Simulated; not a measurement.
**C2H6Zn: relaxing the atoms**

The task, for C2H6Zn: one run (relaxing the atoms).

Computed with an electronic-structure code (CCSD(T) on Hartree-Fock, Gaussian basis def2-TZVPP, unless a step's input says otherwise).

## (1) Starting point

Bond lengths: Zn1–C2 1.940 Å, C2–H3 1.098 Å, C2–H4 1.098 Å, C2–H5 1.098 Å, Zn1–C6 1.940 Å, C6–H7 1.098 Å, C6–H8 1.098 Å, C6–H9 1.098 Å. Angles: Zn1–C2–H3 110.3°, Zn1–C2–H4 110.3°, Zn1–C2–H5 110.3°, H3–C2–H4 108.7°, H3–C2–H5 108.7°, H4–C2–H5 108.7°, C2–Zn1–C6 180.0°, Zn1–C6–H7 110.3°, Zn1–C6–H8 110.3°, Zn1–C6–H9 110.3°, H7–C6–H8 108.7°, H7–C6–H9 108.7°, H8–C6–H9 108.7°.

Coordinates:

```xyz
9

Zn    0.0000    0.0000    0.0000
C     0.0000    0.0000    1.9400
H     1.0300    0.0000    2.3200
H    -0.5150    0.8920    2.3200
H    -0.5150   -0.8920    2.3200
C     0.0000    0.0000   -1.9400
H    -1.0300    0.0000   -2.3200
H     0.5150   -0.8920   -2.3200
H     0.5150    0.8920   -2.3200
```

## (2) Relaxing the atoms: C2H6Zn

Input file input.yaml:

```yaml
relax:
  f_tol: 0.001
  max_steps: 200
crystal:
  periodic: [false, false, false]
  atoms:
    - { symbol: Zn, position_ang: [0.0, 0.0, 0.0] }
    - { symbol: C, position_ang: [0.0, 0.0, 1.94] }
    - { symbol: H, position_ang: [1.03, 0.0, 2.32] }
    - { symbol: H, position_ang: [-0.515, 0.892006, 2.32] }
    - { symbol: H, position_ang: [-0.515, -0.892006, 2.32] }
    - { symbol: C, position_ang: [0.0, 0.0, -1.94] }
    - { symbol: H, position_ang: [-1.03, 0.0, -2.32] }
    - { symbol: H, position_ang: [0.515, -0.892006, -2.32] }
    - { symbol: H, position_ang: [0.515, 0.892006, -2.32] }
basis:
  gaussian: { orbitals: def2-TZVPP }
hamiltonian:
  xc: hf
correlation:
  method: ccsd_t
```

Started as:

```
$ dft run input.yaml --threads 6 --pin off --max-ram 8192MiB --backend cpu --events-out ev --progress --plain --runs-dir out
```

The log of the run:

```text
Warning: RAYON_NUM_THREADS=6 ignored (pool sized by the plan → 6); use --threads N
The last accepted step is kept in <dir> (removed where the run ends without a failure and the disk answers)
Engine: dft, aarch64-unknown-linux-gnu
Functional definition: HF
  exchange = exact_x
  correlation = 0
1474 factors; integrals over basis functions are off by at most 3.4e-4 eV
mean field evaluation 1: about -50529.3896 eV, gradient 3.6e1 eV
mean field evaluation 2: about -50529.6453 eV, gradient 3.6e1 eV
mean field evaluation 4: about -50532.5808 eV, gradient 6.9e0 eV
mean field evaluation 8: about -50532.6364 eV, gradient 3.4e-1 eV
mean field evaluation 16: about -50529.3908 eV, gradient 3.6e1 eV
mean field -50532.63675529 eV, -1857.0401485057 hartree, gradient 1.4e-6 eV, S^2 0.000000; 0 other end points of the search recorded, 0 dependent functions left out
7 core orbitals not correlated: weight in the atoms' cores, before any rotation towards them, 1.000 or more for the frozen orbitals, at most 0.000 for the correlated occupied ones
reference -50532.63675529 eV, -1857.0401485057 hartree; 17, 17 occupied and 186, 186 virtual orbitals, 1474 factors
second order -33.15235423 eV of doubles, -0.00000000 eV of singles
cycle   1  -30.18118935 eV  change     3.0e0 eV  update   1.5e-1
cycle   2  -31.38338625 eV  change    -1.2e0 eV  update   8.0e-2
cycle   3  -31.65438837 eV  change   -2.7e-1 eV  update   2.3e-2
cycle   4  -31.60381982 eV  change    5.1e-2 eV  update   8.4e-3
cycle   5  -31.58977583 eV  change    1.4e-2 eV  update   3.3e-3
cycle   6  -31.59362651 eV  change   -3.9e-3 eV  update   1.2e-3
cycle   7  -31.59371835 eV  change   -9.2e-5 eV  update   4.9e-4
cycle   8  -31.59283104 eV  change    8.9e-4 eV  update   1.5e-4
cycle   9  -31.59292573 eV  change   -9.5e-5 eV  update   4.6e-5
cycle  10  -31.59302090 eV  change   -9.5e-5 eV  update   1.5e-5
cycle  11  -31.59299224 eV  change    2.9e-5 eV  update   7.4e-6
perturbative tasks: 0 of 52000
perturbative tasks: 2600 of 52000
perturbative tasks: 5200 of 52000
perturbative tasks: 7800 of 52000
perturbative tasks: 10400 of 52000
perturbative tasks: 13000 of 52000
perturbative tasks: 15600 of 52000
perturbative tasks: 18200 of 52000
perturbative tasks: 20800 of 52000
perturbative tasks: 23400 of 52000
perturbative tasks: 26000 of 52000
perturbative tasks: 28600 of 52000
perturbative tasks: 31200 of 52000
perturbative tasks: 33800 of 52000
perturbative tasks: 36400 of 52000
perturbative tasks: 39000 of 52000
perturbative tasks: 41600 of 52000
perturbative tasks: 44200 of 52000
perturbative tasks: 46800 of 52000
perturbative tasks: 49400 of 52000
perturbative correction -0.91192148 eV, -0.0335124964 hartree
the calculation of the forces begins
relax step   1: F+E_penalty+E_count = -50565.14166902 eV  Δ(F+E_penalty+E_count) = +0.000e0 eV  max|allowed force component| = 2.165e-1 eV/Å  Δτ_max = 0.0000 Å  (65 SCF iters, accepted)
these checks for a lower state are left out or cut short: starts, cluster_reference, orbital_swaps, neighbouring_geometries, increment
1474 factors; integrals over basis functions are off by at most 3.5e-4 eV
mean field evaluation 32: about -50532.6640 eV, gradient 2.2e-6 eV
mean field -50532.66401241 eV, -1857.0411501860 hartree, gradient 4.5e-6 eV, S^2 0.000000; 0 other end points of the search recorded, 0 dependent functions left out
7 core orbitals not correlated: weight in the atoms' cores, before any rotation towards them, 1.000 or more for the frozen orbitals, at most 0.000 for the correlated occupied ones
reference -50532.66401241 eV, -1857.0411501860 hartree; 17, 17 occupied and 186, 186 virtual orbitals, 1474 factors
second order -33.13289734 eV of doubles, -0.00000000 eV of singles
cycle   1  -30.17138646 eV  change     3.0e0 eV  update   1.5e-1
cycle   2  -31.36998800 eV  change    -1.2e0 eV  update   7.9e-2
cycle   3  -31.63989566 eV  change   -2.7e-1 eV  update   2.3e-2
cycle   4  -31.58933300 eV  change    5.1e-2 eV  update   8.4e-3
cycle   5  -31.57537639 eV  change    1.4e-2 eV  update   3.3e-3
cycle   6  -31.57924221 eV  change   -3.9e-3 eV  update   1.2e-3
cycle   7  -31.57933032 eV  change   -8.8e-5 eV  update   4.8e-4
cycle   8  -31.57845203 eV  change    8.8e-4 eV  update   1.5e-4
cycle   9  -31.57854776 eV  change   -9.6e-5 eV  update   4.6e-5
cycle  10  -31.57864345 eV  change   -9.6e-5 eV  update   1.5e-5
cycle  11  -31.57861476 eV  change    2.9e-5 eV  update   7.4e-6
perturbative tasks: 0 of 52000
perturbative tasks: 2600 of 52000
perturbative tasks: 5200 of 52000
perturbative tasks: 7800 of 52000
perturbative tasks: 10400 of 52000
perturbative tasks: 13000 of 52000
perturbative tasks: 15600 of 52000
perturbative tasks: 18200 of 52000
perturbative tasks: 20800 of 52000
perturbative tasks: 23400 of 52000
perturbative tasks: 26000 of 52000
perturbative tasks: 28600 of 52000
perturbative tasks: 31200 of 52000
perturbative tasks: 33800 of 52000
perturbative tasks: 36400 of 52000
perturbative tasks: 39000 of 52000
perturbative tasks: 41600 of 52000
perturbative tasks: 44200 of 52000
perturbative tasks: 46800 of 52000
perturbative tasks: 49400 of 52000
perturbative correction -0.90880527 eV, -0.0333979775 hartree
the calculation of the forces begins
relax step   2: F+E_penalty+E_count = -50565.15143243 eV  Δ(F+E_penalty+E_count) = -9.763e-3 eV  max|allowed force component| = 4.098e-2 eV/Å  Δτ_max = 0.0212 Å  (52 SCF iters, accepted)
these checks for a lower state are left out or cut short: starts, cluster_reference, orbital_swaps, neighbouring_geometries, increment
1474 factors; integrals over basis functions are off by at most 3.5e-4 eV
mean field -50532.66740208 eV, -1857.0412747543 hartree, gradient 4.4e-6 eV, S^2 0.000000; 0 other end points of the search recorded, 0 dependent functions left out
7 core orbitals not correlated: weight in the atoms' cores, before any rotation towards them, 1.000 or more for the frozen orbitals, at most 0.000 for the correlated occupied ones
reference -50532.66740208 eV, -1857.0412747543 hartree; 17, 17 occupied and 186, 186 virtual orbitals, 1474 factors
second order -33.12978122 eV of doubles, -0.00000000 eV of singles
cycle   1  -30.16983719 eV  change     3.0e0 eV  update   1.5e-1
cycle   2  -31.36775259 eV  change    -1.2e0 eV  update   7.9e-2
cycle   3  -31.63743134 eV  change   -2.7e-1 eV  update   2.3e-2
cycle   4  -31.58687281 eV  change    5.1e-2 eV  update   8.3e-3
cycle   5  -31.57293162 eV  change    1.4e-2 eV  update   3.3e-3
cycle   6  -31.57679768 eV  change   -3.9e-3 eV  update   1.2e-3
cycle   7  -31.57688580 eV  change   -8.8e-5 eV  update   4.8e-4
cycle   8  -31.57600985 eV  change    8.8e-4 eV  update   1.5e-4
cycle   9  -31.57610589 eV  change   -9.6e-5 eV  update   4.6e-5
cycle  10  -31.57620162 eV  change   -9.6e-5 eV  update   1.5e-5
cycle  11  -31.57617293 eV  change    2.9e-5 eV  update   7.4e-6
perturbative tasks: 0 of 52000
perturbative tasks: 2600 of 52000
perturbative tasks: 5200 of 52000
perturbative tasks: 7800 of 52000
perturbative tasks: 10400 of 52000
perturbative tasks: 13000 of 52000
perturbative tasks: 15600 of 52000
perturbative tasks: 18200 of 52000
perturbative tasks: 20800 of 52000
perturbative tasks: 23400 of 52000
perturbative tasks: 26000 of 52000
perturbative tasks: 28600 of 52000
perturbative tasks: 31200 of 52000
perturbative tasks: 33800 of 52000
perturbative tasks: 36400 of 52000
perturbative tasks: 39000 of 52000
perturbative tasks: 41600 of 52000
perturbative tasks: 44200 of 52000
perturbative tasks: 46800 of 52000
perturbative tasks: 49400 of 52000
perturbative correction -0.90818232 eV, -0.0333750848 hartree
the calculation of the forces begins
relax step   3: F+E_penalty+E_count = -50565.15175734 eV  Δ(F+E_penalty+E_count) = -3.249e-4 eV  max|allowed force component| = 5.281e-3 eV/Å  Δτ_max = 0.0041 Å  (53 SCF iters, accepted)
these checks for a lower state are left out or cut short: starts, cluster_reference, orbital_swaps, neighbouring_geometries, increment
1474 factors; integrals over basis functions are off by at most 3.5e-4 eV
mean field -50532.66590522 eV, -1857.0412197457 hartree, gradient 4.4e-6 eV, S^2 0.000000; 0 other end points of the search recorded, 0 dependent functions left out
7 core orbitals not correlated: weight in the atoms' cores, before any rotation towards them, 1.000 or more for the frozen orbitals, at most 0.000 for the correlated occupied ones
reference -50532.66590522 eV, -1857.0412197457 hartree; 17, 17 occupied and 186, 186 virtual orbitals, 1474 factors
second order -33.13147175 eV of doubles, -0.00000000 eV of singles
cycle   1  -30.17079280 eV  change     3.0e0 eV  update   1.5e-1
cycle   2  -31.36899524 eV  change    -1.2e0 eV  update   7.9e-2
cycle   3  -31.63877783 eV  change   -2.7e-1 eV  update   2.3e-2
cycle   4  -31.58820112 eV  change    5.1e-2 eV  update   8.3e-3
cycle   5  -31.57426688 eV  change    1.4e-2 eV  update   3.3e-3
cycle   6  -31.57812982 eV  change   -3.9e-3 eV  update   1.2e-3
cycle   7  -31.57821646 eV  change   -8.7e-5 eV  update   4.8e-4
cycle   8  -31.57734107 eV  change    8.8e-4 eV  update   1.5e-4
cycle   9  -31.57743674 eV  change   -9.6e-5 eV  update   4.6e-5
cycle  10  -31.57753257 eV  change   -9.6e-5 eV  update   1.5e-5
cycle  11  -31.57750404 eV  change    2.9e-5 eV  update   7.4e-6
perturbative tasks: 0 of 52000
perturbative tasks: 2600 of 52000
perturbative tasks: 5200 of 52000
perturbative tasks: 7800 of 52000
perturbative tasks: 10400 of 52000
perturbative tasks: 13000 of 52000
perturbative tasks: 15600 of 52000
perturbative tasks: 18200 of 52000
perturbative tasks: 20800 of 52000
perturbative tasks: 23400 of 52000
perturbative tasks: 26000 of 52000
perturbative tasks: 28600 of 52000
perturbative tasks: 31200 of 52000
perturbative tasks: 33800 of 52000
perturbative tasks: 36400 of 52000
perturbative tasks: 39000 of 52000
perturbative tasks: 41600 of 52000
perturbative tasks: 44200 of 52000
perturbative tasks: 46800 of 52000
perturbative tasks: 49400 of 52000
perturbative correction -0.90832868 eV, -0.0333804632 hartree
the calculation of the forces begins
relax step   4: F+E_penalty+E_count = -50565.15173794 eV  Δ(F+E_penalty+E_count) = +1.940e-5 eV  max|allowed force component| = 2.477e-2 eV/Å  Δτ_max = 0.0008 Å  (53 SCF iters, rejected (line search))
these checks for a lower state are left out or cut short: starts, cluster_reference, orbital_swaps, neighbouring_geometries, increment
1474 factors; integrals over basis functions are off by at most 3.5e-4 eV
mean field evaluation 64: about -50532.3410 eV, gradient 5.9e-3 eV
mean field -50532.66704888 eV, -1857.0412617745 hartree, gradient 4.4e-6 eV, S^2 0.000000; 0 other end points of the search recorded, 0 dependent functions left out
7 core orbitals not correlated: weight in the atoms' cores, before any rotation towards them, 1.000 or more for the frozen orbitals, at most 0.000 for the correlated occupied ones
reference -50532.66704888 eV, -1857.0412617745 hartree; 17, 17 occupied and 186, 186 virtual orbitals, 1474 factors
second order -33.13029809 eV of doubles, -0.00000000 eV of singles
cycle   1  -30.17009867 eV  change     3.0e0 eV  update   1.5e-1
cycle   2  -31.36807576 eV  change    -1.2e0 eV  update   7.9e-2
cycle   3  -31.63776925 eV  change   -2.7e-1 eV  update   2.3e-2
cycle   4  -31.58720887 eV  change    5.1e-2 eV  update   8.3e-3
cycle   5  -31.57326797 eV  change    1.4e-2 eV  update   3.3e-3
cycle   6  -31.57713240 eV  change   -3.9e-3 eV  update   1.2e-3
cycle   7  -31.57722027 eV  change   -8.8e-5 eV  update   4.8e-4
cycle   8  -31.57634478 eV  change    8.8e-4 eV  update   1.5e-4
cycle   9  -31.57644073 eV  change   -9.6e-5 eV  update   4.6e-5
cycle  10  -31.57653627 eV  change   -9.6e-5 eV  update   1.5e-5
cycle  11  -31.57650758 eV  change    2.9e-5 eV  update   7.4e-6
perturbative tasks: 0 of 52000
perturbative tasks: 2600 of 52000
perturbative tasks: 5200 of 52000
perturbative tasks: 7800 of 52000
perturbative tasks: 10400 of 52000
perturbative tasks: 13000 of 52000
perturbative tasks: 15600 of 52000
perturbative tasks: 18200 of 52000
perturbative tasks: 20800 of 52000
perturbative tasks: 23400 of 52000
perturbative tasks: 26000 of 52000
perturbative tasks: 28600 of 52000
perturbative tasks: 31200 of 52000
perturbative tasks: 33800 of 52000
perturbative tasks: 36400 of 52000
perturbative tasks: 39000 of 52000
perturbative tasks: 41600 of 52000
perturbative tasks: 44200 of 52000
perturbative tasks: 46800 of 52000
perturbative tasks: 49400 of 52000
perturbative correction -0.90820205 eV, -0.0333758096 hartree
the calculation of the forces begins
relax step   5: F+E_penalty+E_count = -50565.15175851 eV  Δ(F+E_penalty+E_count) = -1.167e-6 eV  max|allowed force component| = 4.338e-5 eV/Å  Δτ_max = 0.0003 Å  (53 SCF iters, accepted)
1474 factors; integrals over basis functions are off by at most 3.5e-4 eV
mean field evaluation 96: about -50532.6670 eV, gradient 3.8e-5 eV
mean field -50532.66704888 eV, -1857.0412617745 hartree, gradient 4.4e-6 eV, S^2 0.000000; 1 other end points of the search recorded, 0 dependent functions left out
7 core orbitals not correlated: weight in the atoms' cores, before any rotation towards them, 1.000 or more for the frozen orbitals, at most 0.000 for the correlated occupied ones
reference -50532.66704888 eV, -1857.0412617745 hartree; 17, 17 occupied and 186, 186 virtual orbitals, 1474 factors
second order -33.13029809 eV of doubles, -0.00000000 eV of singles
cycle   1  -30.17009867 eV  change     3.0e0 eV  update   1.5e-1
cycle   2  -31.36807576 eV  change    -1.2e0 eV  update   7.9e-2
cycle   3  -31.63776926 eV  change   -2.7e-1 eV  update   2.3e-2
cycle   4  -31.58720887 eV  change    5.1e-2 eV  update   8.3e-3
cycle   5  -31.57326798 eV  change    1.4e-2 eV  update   3.3e-3
cycle   6  -31.57713238 eV  change   -3.9e-3 eV  update   1.2e-3
cycle   7  -31.57722027 eV  change   -8.8e-5 eV  update   4.8e-4
cycle   8  -31.57634479 eV  change    8.8e-4 eV  update   1.5e-4
cycle   9  -31.57644073 eV  change   -9.6e-5 eV  update   4.6e-5
cycle  10  -31.57653627 eV  change   -9.6e-5 eV  update   1.5e-5
cycle  11  -31.57650757 eV  change    2.9e-5 eV  update   7.4e-6
perturbative tasks: 0 of 52000
perturbative tasks: 2600 of 52000
perturbative tasks: 5200 of 52000
perturbative tasks: 7800 of 52000
perturbative tasks: 10400 of 52000
perturbative tasks: 13000 of 52000
perturbative tasks: 15600 of 52000
perturbative tasks: 18200 of 52000
perturbative tasks: 20800 of 52000
perturbative tasks: 23400 of 52000
perturbative tasks: 26000 of 52000
perturbative tasks: 28600 of 52000
perturbative tasks: 31200 of 52000
perturbative tasks: 33800 of 52000
perturbative tasks: 36400 of 52000
perturbative tasks: 39000 of 52000
perturbative tasks: 41600 of 52000
perturbative tasks: 44200 of 52000
perturbative tasks: 46800 of 52000
perturbative tasks: 49400 of 52000
perturbative correction -0.90820204 eV, -0.0333758095 hartree
the calculation of the forces begins
Total energy: -50565.15175850 eV, -1858.2350528340 hartree
Atom 0 at    -0.000000    -0.000000     0.000000 Å, force    -0.000000     0.000000     0.000000 eV/Å
Atom 1 at    -0.000000     0.000000     1.944224 Å, force    -0.000000    -0.000000     0.000017 eV/Å
Atom 2 at     1.017832    -0.000000     2.342102 Å, force     0.000043     0.000000     0.000028 eV/Å
Atom 3 at    -0.508916     0.881468     2.342102 Å, force    -0.000022     0.000037     0.000028 eV/Å
Atom 4 at    -0.508916    -0.881468     2.342102 Å, force    -0.000022    -0.000037     0.000028 eV/Å
Atom 5 at     0.000000    -0.000000    -1.944224 Å, force     0.000000     0.000000    -0.000017 eV/Å
Atom 6 at    -1.017832    -0.000000    -2.342102 Å, force    -0.000043    -0.000000    -0.000028 eV/Å
Atom 7 at     0.508916    -0.881468    -2.342102 Å, force     0.000022    -0.000037    -0.000028 eV/Å
Atom 8 at     0.508916     0.881468    -2.342102 Å, force     0.000022     0.000037    -0.000028 eV/Å
Dipole moment:     0.000000     0.000000     0.000000 e Å
```

Wall time 1.6 h (6 threads of Arm Neoverse N1, shared host); peak memory 4.5 GiB.

Relaxation path:

| step | energy from step 1 (eV) | largest force component (eV/Å) |
| --- | --- | --- |
| 1 | 0.0000 | 0.2165 |
| 2 | -0.0098 | 0.0410 |
| 3 | -0.0101 | 0.0053 |
| 4 | -0.0101 | 0.0248 |
| 5 | -0.0101 | 0.0000 |

Step 1 is the start. Step 4 was tried and not accepted.

Before: Bond lengths: Zn1–C2 1.940 Å, C2–H3 1.098 Å, C2–H4 1.098 Å, C2–H5 1.098 Å, Zn1–C6 1.940 Å, C6–H7 1.098 Å, C6–H8 1.098 Å, C6–H9 1.098 Å. Angles: Zn1–C2–H3 110.3°, Zn1–C2–H4 110.3°, Zn1–C2–H5 110.3°, H3–C2–H4 108.7°, H3–C2–H5 108.7°, H4–C2–H5 108.7°, C2–Zn1–C6 180.0°, Zn1–C6–H7 110.3°, Zn1–C6–H8 110.3°, Zn1–C6–H9 110.3°, H7–C6–H8 108.7°, H7–C6–H9 108.7°, H8–C6–H9 108.7°.

After: Bond lengths: Zn1–C2 1.944 Å, C2–H3 1.093 Å, C2–H4 1.093 Å, C2–H5 1.093 Å, Zn1–C6 1.944 Å, C6–H7 1.093 Å, C6–H8 1.093 Å, C6–H9 1.093 Å. Angles: Zn1–C2–H3 111.4°, Zn1–C2–H4 111.4°, Zn1–C2–H5 111.4°, H3–C2–H4 107.5°, H3–C2–H5 107.5°, H4–C2–H5 107.5°, C2–Zn1–C6 180.0°, Zn1–C6–H7 111.4°, Zn1–C6–H8 111.4°, Zn1–C6–H9 111.4°, H7–C6–H8 107.5°, H7–C6–H9 107.5°, H8–C6–H9 107.5°.

## (3) The runs side by side

```
step  energy (eV)  charge  2S+1 typed  ⟨S²⟩  dipole (D)   time
   2   -50565.152       0           1  0.00        0.00  1.6 h
```

In words: The values hold for the settings typed; their convergence was not tested in this session.
